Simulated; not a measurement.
**CuI: geometry and frequencies at several levels**

Aim: geometry and frequencies at several levels, for CuI, with the cost of each level.

Method: the levels named in each step.

### 1 The starting structure

Bond lengths: Cu1–I2 2.405 Å.

Coordinates:

```xyz
2

Cu    0.0000    0.0000    0.0000
I     0.0000    0.0000    2.4049
```

### 2 A rough first relaxation, PBE-D4/def2-SVP

File input.yaml:

```yaml
crystal:
  periodic: [false, false, false]
  atoms:
    - { symbol: Cu, position_ang: [0.0, 0.0, 0.0] }
    - { symbol: I, position_ang: [0.0, 0.0, 2.40486] }
basis:
  gaussian: { orbitals: def2-SVP }
hamiltonian:
  xc: pbe
  dispersion: d4
relax:
  f_tol: 0.03
  max_steps: 200
```

Command:

```bash
> dft run input.yaml --threads 2 --pin off --max-ram 5120MiB --backend cpu --events-out ev --progress --plain --runs-dir out
```

Log:

```text
Warning: RAYON_NUM_THREADS=2 ignored (pool sized by the plan → 2); use --threads N
The last accepted step is kept in <dir> (removed where the run ends without a failure and the disk answers)
Engine: dft, x86_64-unknown-linux-gnu
Functional definition: PBE
  parameter kappa = 0.804
  parameter beta = 0.06672455060314922
  exchange = pbe_x(kappa = kappa, mu = beta*pi^2/3)
  correlation = pbe_c(beta = beta)
700 factors; their error is unknown
mean field evaluation 1: about -52726.4926 eV, gradient 4.0e1 eV
mean field evaluation 2: about -52653.0533 eV, gradient 2.2e2 eV
mean field evaluation 4: about -52728.5313 eV, gradient 1.0e1 eV
mean field evaluation 8: about -52728.9186 eV, gradient 1.5e-1 eV
mean field evaluation 16: about -52728.9186 eV, gradient 5.4e-5 eV
mean field -52728.91860622 eV, -1937.7520178338 hartree, gradient 5.4e-5 eV, S^2 0.000000; 0 other end points of the search recorded, 0 dependent functions left out
the calculation of the forces begins
reference -52728.91864747 eV, -1937.7520193500 hartree; 27, 27 occupied and 30, 30 virtual orbitals, 700 factors
relax step   1: F+E_penalty+E_count = -52728.96037221 eV  Δ(F+E_penalty+E_count) = +0.000e0 eV  max|allowed force component| = 3.195e-1 eV/Å  Δτ_max = 0.0000 Å  (26 SCF iters, accepted)
these checks for a lower state are left out or cut short: starts, cluster_reference, orbital_swaps, neighbouring_geometries, increment
700 factors; their error is unknown
mean field -52728.92392591 eV, -1937.7522133287 hartree, gradient 1.2e-5 eV, S^2 0.000000; 0 other end points of the search recorded, 0 dependent functions left out
the calculation of the forces begins
reference -52728.92396721 eV, -1937.7522148466 hartree; 27, 27 occupied and 30, 30 virtual orbitals, 700 factors
relax step   2: F+E_penalty+E_count = -52728.96575116 eV  Δ(F+E_penalty+E_count) = -5.379e-3 eV  max|allowed force component| = 2.655e-2 eV/Å  Δτ_max = 0.0178 Å  (29 SCF iters, accepted)
700 factors; their error is unknown
mean field evaluation 32: about -52728.9434 eV, gradient 4.6e-1 eV
mean field -52728.92392591 eV, -1937.7522133287 hartree, gradient 2.0e-5 eV, S^2 0.000000; 1 other end points of the search recorded, 0 dependent functions left out
the calculation of the forces begins
reference -52728.92396721 eV, -1937.7522148466 hartree; 27, 27 occupied and 30, 30 virtual orbitals, 700 factors
Total energy: -52728.96579246 eV, -1937.7537518963 hartree
Atom 0 at     0.000000     0.000000     0.017805 Å, force     0.000000     0.000000    -0.026547 eV/Å
Atom 1 at    -0.000000    -0.000000     2.387055 Å, force    -0.000000     0.000000     0.026547 eV/Å
Dipole moment:    -0.000000     0.000000    -0.889409 e Å
```

Wall time 1.2 s (2 threads of Intel Xeon 6975P-C (Granite Rapids), shared host); peak memory 0.13 GiB.

Relaxation path:

```
step  energy from step 1 (eV)  largest force component (eV/Å)
   1                   0.0000                          0.3195
   2                  -0.0054                          0.0265
```

Step 1 is the start.

Before: Bond lengths: Cu1–I2 2.405 Å.

After: Bond lengths: Cu1–I2 2.369 Å.

### 3 Relaxation, HF/def2-SVP

File input.yaml:

```yaml
crystal:
  periodic: [false, false, false]
  atoms:
    - { symbol: Cu, position_ang: [0.0, 0.0, 0.01780498] }
    - { symbol: I, position_ang: [0.0, 0.0, 2.38705502] }
basis:
  gaussian: { orbitals: def2-SVP }
hamiltonian:
  xc: hf
relax:
  f_tol: 0.002
  max_steps: 150
```

Command:

```bash
> dft run input.yaml --threads 2 --pin off --max-ram 5120MiB --backend cpu --events-out ev --progress --plain --runs-dir out
```

Log:

```text
Warning: RAYON_NUM_THREADS=2 ignored (pool sized by the plan → 2); use --threads N
The last accepted step is kept in <dir> (removed where the run ends without a failure and the disk answers)
Engine: dft, x86_64-unknown-linux-gnu
Functional definition: HF
  exchange = exact_x
  correlation = 0
751 factors; integrals over basis functions are off by at most 2.3e-4 eV
mean field evaluation 1: about -52661.9866 eV, gradient 4.6e1 eV
mean field evaluation 2: about -52662.0849 eV, gradient 4.6e1 eV
mean field evaluation 4: about -52665.2826 eV, gradient 2.1e0 eV
mean field evaluation 8: about -52665.3505 eV, gradient 2.3e-1 eV
mean field -52665.35136929 eV, -1935.4159649643 hartree, gradient 4.7e-5 eV, S^2 0.000000; 0 other end points of the search recorded, 0 dependent functions left out
the calculation of the forces begins
reference -52665.35136929 eV, -1935.4159649643 hartree; 27, 27 occupied and 30, 30 virtual orbitals, 751 factors
relax step   1: F+E_penalty+E_count = -52665.35136929 eV  Δ(F+E_penalty+E_count) = +0.000e0 eV  max|allowed force component| = 1.110e0 eV/Å  Δτ_max = 0.0000 Å  (41 SCF iters, accepted)
these checks for a lower state are left out or cut short: starts, cluster_reference, orbital_swaps, neighbouring_geometries, increment
751 factors; integrals over basis functions are off by at most 2.7e-4 eV
mean field evaluation 16: about -52665.2517 eV, gradient 4.0e-2 eV
mean field -52665.40917966 eV, -1935.4180894560 hartree, gradient 1.1e-5 eV, S^2 0.000000; 0 other end points of the search recorded, 0 dependent functions left out
the calculation of the forces begins
reference -52665.40917966 eV, -1935.4180894560 hartree; 27, 27 occupied and 30, 30 virtual orbitals, 751 factors
relax step   2: F+E_penalty+E_count = -52665.40917966 eV  Δ(F+E_penalty+E_count) = -5.781e-2 eV  max|allowed force component| = 4.046e-2 eV/Å  Δτ_max = 0.0537 Å  (46 SCF iters, accepted)
these checks for a lower state are left out or cut short: starts, cluster_reference, orbital_swaps, neighbouring_geometries, increment
751 factors; integrals over basis functions are off by at most 2.7e-4 eV
mean field -52665.40928246 eV, -1935.4180932339 hartree, gradient 1.7e-5 eV, S^2 0.000000; 0 other end points of the search recorded, 0 dependent functions left out
the calculation of the forces begins
reference -52665.40928246 eV, -1935.4180932339 hartree; 27, 27 occupied and 30, 30 virtual orbitals, 751 factors
relax step   3: F+E_penalty+E_count = -52665.40928246 eV  Δ(F+E_penalty+E_count) = -1.028e-4 eV  max|allowed force component| = 1.858e-6 eV/Å  Δτ_max = 0.0025 Å  (32 SCF iters, accepted)
751 factors; integrals over basis functions are off by at most 2.7e-4 eV
mean field evaluation 32: about -52665.2485 eV, gradient 1.0e0 eV
mean field -52665.40928246 eV, -1935.4180932339 hartree, gradient 1.7e-5 eV, S^2 0.000000; 1 other end points of the search recorded, 0 dependent functions left out
the calculation of the forces begins
reference -52665.40928246 eV, -1935.4180932339 hartree; 27, 27 occupied and 30, 30 virtual orbitals, 751 factors
Total energy: -52665.40928246 eV, -1935.4180932339 hartree
Atom 0 at    -0.000000    -0.000000    -0.038455 Å, force    -0.000000     0.000000    -0.000002 eV/Å
Atom 1 at     0.000000     0.000000     2.443315 Å, force     0.000000    -0.000000     0.000002 eV/Å
Dipole moment:    -0.000000     0.000000    -1.478241 e Å
```

It took 1.7 s on 2 threads of Intel Xeon 6975P-C (Granite Rapids), shared host; peak memory 0.13 GiB.

Relaxation path:

| step | energy from step 1 (eV) | largest force component (eV/Å) |
| --- | --- | --- |
| 1 | 0.0000 | 1.1101 |
| 2 | -0.0578 | 0.0405 |
| 3 | -0.0579 | 0.0000 |

Step 1 is the start.

Before: Bond lengths: Cu1–I2 2.369 Å.

After: Bond lengths: Cu1–I2 2.482 Å.

### 4 Frequencies, HF/def2-SVP

File input.yaml:

```yaml
crystal:
  periodic: [false, false, false]
  atoms:
    - { symbol: Cu, position_ang: [0.0, 0.0, -0.03845536] }
    - { symbol: I, position_ang: [0.0, 0.0, 2.44331536] }
basis:
  gaussian: { orbitals: def2-SVP }
hamiltonian:
  xc: hf
phonons: {}
```

Command:

```bash
> dft run input.yaml --threads 2 --pin off --max-ram 5120MiB --backend cpu --events-out ev --progress --plain --runs-dir out
```

Log:

```text
Warning: RAYON_NUM_THREADS=2 ignored (pool sized by the plan → 2); use --threads N
Engine: dft, x86_64-unknown-linux-gnu
Functional definition: HF
  exchange = exact_x
  correlation = 0
749 factors; integrals over basis functions are off by at most 2.7e-4 eV
mean field evaluation 1: about -52662.0227 eV, gradient 4.6e1 eV
mean field evaluation 2: about -52662.1004 eV, gradient 4.6e1 eV
mean field evaluation 4: about -52665.3398 eV, gradient 2.1e0 eV
mean field evaluation 8: about -52665.4085 eV, gradient 2.2e-1 eV
mean field -52665.40926072 eV, -1935.4180924351 hartree, gradient 4.4e-5 eV, S^2 0.000000; 0 other end points of the search recorded, 0 dependent functions left out
the calculation of the forces begins
reference -52665.40926072 eV, -1935.4180924351 hartree; 27, 27 occupied and 30, 30 virtual orbitals, 749 factors
these checks for a lower state are left out or cut short: stability, starts, cluster_reference, orbital_swaps, neighbouring_geometries, increment
749 factors; integrals over basis functions are off by at most 2.7e-4 eV
mean field evaluation 16: about -52665.4093 eV, gradient 2.9e-2 eV
mean field -52665.40926072 eV, -1935.4180924351 hartree, gradient 5.3e-7 eV, S^2 0.000000; 0 other end points of the search recorded, 0 dependent functions left out
the calculation of the forces begins
reference -52665.40926072 eV, -1935.4180924351 hartree; 27, 27 occupied and 30, 30 virtual orbitals, 749 factors
these checks for a lower state are left out or cut short: stability, starts, cluster_reference, orbital_swaps, neighbouring_geometries, increment
749 factors; integrals over basis functions are off by at most 2.7e-4 eV
mean field -52665.40926072 eV, -1935.4180924351 hartree, gradient 5.3e-7 eV, S^2 0.000000; 0 other end points of the search recorded, 0 dependent functions left out
the calculation of the forces begins
reference -52665.40926072 eV, -1935.4180924351 hartree; 27, 27 occupied and 30, 30 virtual orbitals, 749 factors
these checks for a lower state are left out or cut short: stability, starts, cluster_reference, orbital_swaps, neighbouring_geometries, increment
749 factors; integrals over basis functions are off by at most 2.7e-4 eV
mean field evaluation 32: about -52665.4093 eV, gradient 8.6e-5 eV
mean field -52665.40926072 eV, -1935.4180924351 hartree, gradient 5.3e-7 eV, S^2 0.000000; 0 other end points of the search recorded, 0 dependent functions left out
the calculation of the forces begins
reference -52665.40926072 eV, -1935.4180924351 hartree; 27, 27 occupied and 30, 30 virtual orbitals, 749 factors
these checks for a lower state are left out or cut short: stability, starts, cluster_reference, orbital_swaps, neighbouring_geometries, increment
749 factors; integrals over basis functions are off by at most 2.7e-4 eV
mean field -52665.40926072 eV, -1935.4180924351 hartree, gradient 5.3e-7 eV, S^2 0.000000; 0 other end points of the search recorded, 0 dependent functions left out
the calculation of the forces begins
reference -52665.40926072 eV, -1935.4180924351 hartree; 27, 27 occupied and 30, 30 virtual orbitals, 749 factors
these checks for a lower state are left out or cut short: stability, starts, cluster_reference, orbital_swaps, neighbouring_geometries, increment
749 factors; integrals over basis functions are off by at most 2.7e-4 eV
mean field -52665.40923601 eV, -1935.4180915267 hartree, gradient 5.7e-6 eV, S^2 0.000000; 0 other end points of the search recorded, 0 dependent functions left out
the calculation of the forces begins
reference -52665.40923601 eV, -1935.4180915267 hartree; 27, 27 occupied and 30, 30 virtual orbitals, 749 factors
these checks for a lower state are left out or cut short: stability, starts, cluster_reference, orbital_swaps, neighbouring_geometries, increment
749 factors; integrals over basis functions are off by at most 2.7e-4 eV
mean field -52665.40923633 eV, -1935.4180915386 hartree, gradient 5.7e-6 eV, S^2 0.000000; 0 other end points of the search recorded, 0 dependent functions left out
the calculation of the forces begins
reference -52665.40923633 eV, -1935.4180915386 hartree; 27, 27 occupied and 30, 30 virtual orbitals, 749 factors
these checks for a lower state are left out or cut short: stability, starts, cluster_reference, orbital_swaps, neighbouring_geometries, increment
749 factors; integrals over basis functions are off by at most 2.7e-4 eV
mean field -52665.40926072 eV, -1935.4180924351 hartree, gradient 5.3e-7 eV, S^2 0.000000; 0 other end points of the search recorded, 0 dependent functions left out
the calculation of the forces begins
reference -52665.40926072 eV, -1935.4180924351 hartree; 27, 27 occupied and 30, 30 virtual orbitals, 749 factors
these checks for a lower state are left out or cut short: stability, starts, cluster_reference, orbital_swaps, neighbouring_geometries, increment
749 factors; integrals over basis functions are off by at most 2.7e-4 eV
mean field evaluation 64: about -52665.2485 eV, gradient 1.0e0 eV
mean field -52665.40926072 eV, -1935.4180924351 hartree, gradient 5.3e-7 eV, S^2 0.000000; 0 other end points of the search recorded, 0 dependent functions left out
the calculation of the forces begins
reference -52665.40926072 eV, -1935.4180924351 hartree; 27, 27 occupied and 30, 30 virtual orbitals, 749 factors
these checks for a lower state are left out or cut short: stability, starts, cluster_reference, orbital_swaps, neighbouring_geometries, increment
749 factors; integrals over basis functions are off by at most 2.7e-4 eV
mean field -52665.40926072 eV, -1935.4180924351 hartree, gradient 5.3e-7 eV, S^2 0.000000; 0 other end points of the search recorded, 0 dependent functions left out
the calculation of the forces begins
reference -52665.40926072 eV, -1935.4180924351 hartree; 27, 27 occupied and 30, 30 virtual orbitals, 749 factors
these checks for a lower state are left out or cut short: stability, starts, cluster_reference, orbital_swaps, neighbouring_geometries, increment
749 factors; integrals over basis functions are off by at most 2.7e-4 eV
mean field -52665.40926072 eV, -1935.4180924351 hartree, gradient 5.3e-7 eV, S^2 0.000000; 0 other end points of the search recorded, 0 dependent functions left out
the calculation of the forces begins
reference -52665.40926072 eV, -1935.4180924351 hartree; 27, 27 occupied and 30, 30 virtual orbitals, 749 factors
these checks for a lower state are left out or cut short: stability, starts, cluster_reference, orbital_swaps, neighbouring_geometries, increment
749 factors; integrals over basis functions are off by at most 2.7e-4 eV
mean field -52665.40923633 eV, -1935.4180915386 hartree, gradient 5.7e-6 eV, S^2 0.000000; 0 other end points of the search recorded, 0 dependent functions left out
the calculation of the forces begins
reference -52665.40923633 eV, -1935.4180915386 hartree; 27, 27 occupied and 30, 30 virtual orbitals, 749 factors
these checks for a lower state are left out or cut short: stability, starts, cluster_reference, orbital_swaps, neighbouring_geometries, increment
749 factors; integrals over basis functions are off by at most 2.7e-4 eV
mean field evaluation 96: about -52665.4092 eV, gradient 1.8e-6 eV
mean field -52665.40923601 eV, -1935.4180915267 hartree, gradient 5.7e-6 eV, S^2 0.000000; 0 other end points of the search recorded, 0 dependent functions left out
the calculation of the forces begins
reference -52665.40923601 eV, -1935.4180915267 hartree; 27, 27 occupied and 30, 30 virtual orbitals, 749 factors
Total energy: -52665.40926072 eV, -1935.4180924351 hartree
Atom 0 at     0.000000     0.000000    -0.038455 Å, force    -0.000000     0.000000    -0.000032 eV/Å
Atom 1 at     0.000000     0.000000     2.443315 Å, force     0.000000    -0.000000     0.000032 eV/Å
Dipole moment:    -0.000000    -0.000000    -1.478244 e Å
Vibrations: 224.65 cm⁻¹, zero-point energy 0.013926 eV
```

It took 4.6 s on 2 threads of Intel Xeon 6975P-C (Granite Rapids), shared host; peak memory 0.13 GiB.

Harmonic frequencies (cm⁻¹; negative: imaginary): 225.

### 5 Relaxation, LDA/def2-SVP

File input.yaml:

```yaml
crystal:
  periodic: [false, false, false]
  atoms:
    - { symbol: Cu, position_ang: [0.0, 0.0, 0.01780498] }
    - { symbol: I, position_ang: [0.0, 0.0, 2.38705502] }
basis:
  gaussian: { orbitals: def2-SVP }
hamiltonian:
  xc: lda
relax:
  f_tol: 0.002
  max_steps: 150
```

Command:

```bash
> dft run input.yaml --threads 2 --pin off --max-ram 5120MiB --backend cpu --events-out ev --progress --plain --runs-dir out
```

Log:

```text
Warning: RAYON_NUM_THREADS=2 ignored (pool sized by the plan → 2); use --threads N
The last accepted step is kept in <dir> (removed where the run ends without a failure and the disk answers)
Engine: dft, x86_64-unknown-linux-gnu
Functional definition: SPW92
  exchange = slater_x
  correlation = pw_c
700 factors; their error is unknown
mean field evaluation 1: about -52647.1126 eV, gradient 3.8e1 eV
mean field evaluation 2: about -52579.0776 eV, gradient 2.1e2 eV
mean field evaluation 4: about -52648.9649 eV, gradient 9.0e0 eV
mean field evaluation 8: about -52649.2630 eV, gradient 1.5e-1 eV
mean field evaluation 16: about -52649.2631 eV, gradient 4.7e-5 eV
mean field -52649.26309126 eV, -1934.8247316516 hartree, gradient 4.7e-5 eV, S^2 0.000000; 0 other end points of the search recorded, 0 dependent functions left out
the calculation of the forces begins
reference -52649.26313231 eV, -1934.8247331600 hartree; 27, 27 occupied and 30, 30 virtual orbitals, 700 factors
relax step   1: F+E_penalty+E_count = -52649.26309126 eV  Δ(F+E_penalty+E_count) = +0.000e0 eV  max|allowed force component| = 5.802e-1 eV/Å  Δτ_max = 0.0000 Å  (26 SCF iters, accepted)
these checks for a lower state are left out or cut short: starts, cluster_reference, orbital_swaps, neighbouring_geometries, increment
700 factors; their error is unknown
mean field -52649.27906961 eV, -1934.8253188450 hartree, gradient 9.5e-6 eV, S^2 0.000000; 0 other end points of the search recorded, 0 dependent functions left out
the calculation of the forces begins
reference -52649.27911076 eV, -1934.8253203573 hartree; 27, 27 occupied and 30, 30 virtual orbitals, 700 factors
relax step   2: F+E_penalty+E_count = -52649.27906961 eV  Δ(F+E_penalty+E_count) = -1.598e-2 eV  max|allowed force component| = 3.750e-2 eV/Å  Δτ_max = 0.0281 Å  (29 SCF iters, accepted)
these checks for a lower state are left out or cut short: starts, cluster_reference, orbital_swaps, neighbouring_geometries, increment
700 factors; their error is unknown
mean field evaluation 32: about -52649.2791 eV, gradient 9.7e-6 eV
mean field -52649.27912620 eV, -1934.8253209246 hartree, gradient 9.7e-6 eV, S^2 0.000000; 0 other end points of the search recorded, 0 dependent functions left out
the calculation of the forces begins
reference -52649.27916734 eV, -1934.8253224366 hartree; 27, 27 occupied and 30, 30 virtual orbitals, 700 factors
relax step   3: F+E_penalty+E_count = -52649.27912620 eV  Δ(F+E_penalty+E_count) = -5.659e-5 eV  max|allowed force component| = 7.981e-4 eV/Å  Δτ_max = 0.0015 Å  (29 SCF iters, accepted)
700 factors; their error is unknown
mean field -52649.27912620 eV, -1934.8253209246 hartree, gradient 1.6e-5 eV, S^2 0.000000; 1 other end points of the search recorded, 0 dependent functions left out
the calculation of the forces begins
reference -52649.27916734 eV, -1934.8253224366 hartree; 27, 27 occupied and 30, 30 virtual orbitals, 700 factors
Total energy: -52649.27916734 eV, -1934.8253224366 hartree
Atom 0 at    -0.000000    -0.000000     0.044329 Å, force     0.000000     0.000000     0.000798 eV/Å
Atom 1 at     0.000000     0.000000     2.360531 Å, force    -0.000000    -0.000000    -0.000798 eV/Å
Dipole moment:    -0.000000    -0.000000    -0.837849 e Å
```

It took 1.1 s on 2 threads of Intel Xeon 6975P-C (Granite Rapids), shared host; peak memory 0.12 GiB.

Step by step:

```
step  energy from step 1 (eV)  largest force component (eV/Å)
   1                   0.0000                          0.5802
   2                  -0.0160                          0.0375
   3                  -0.0160                          0.0008
```

Step 1 is the start.

Before: Bond lengths: Cu1–I2 2.369 Å.

After: Bond lengths: Cu1–I2 2.316 Å.

(Part 1 of 2 ends here.)
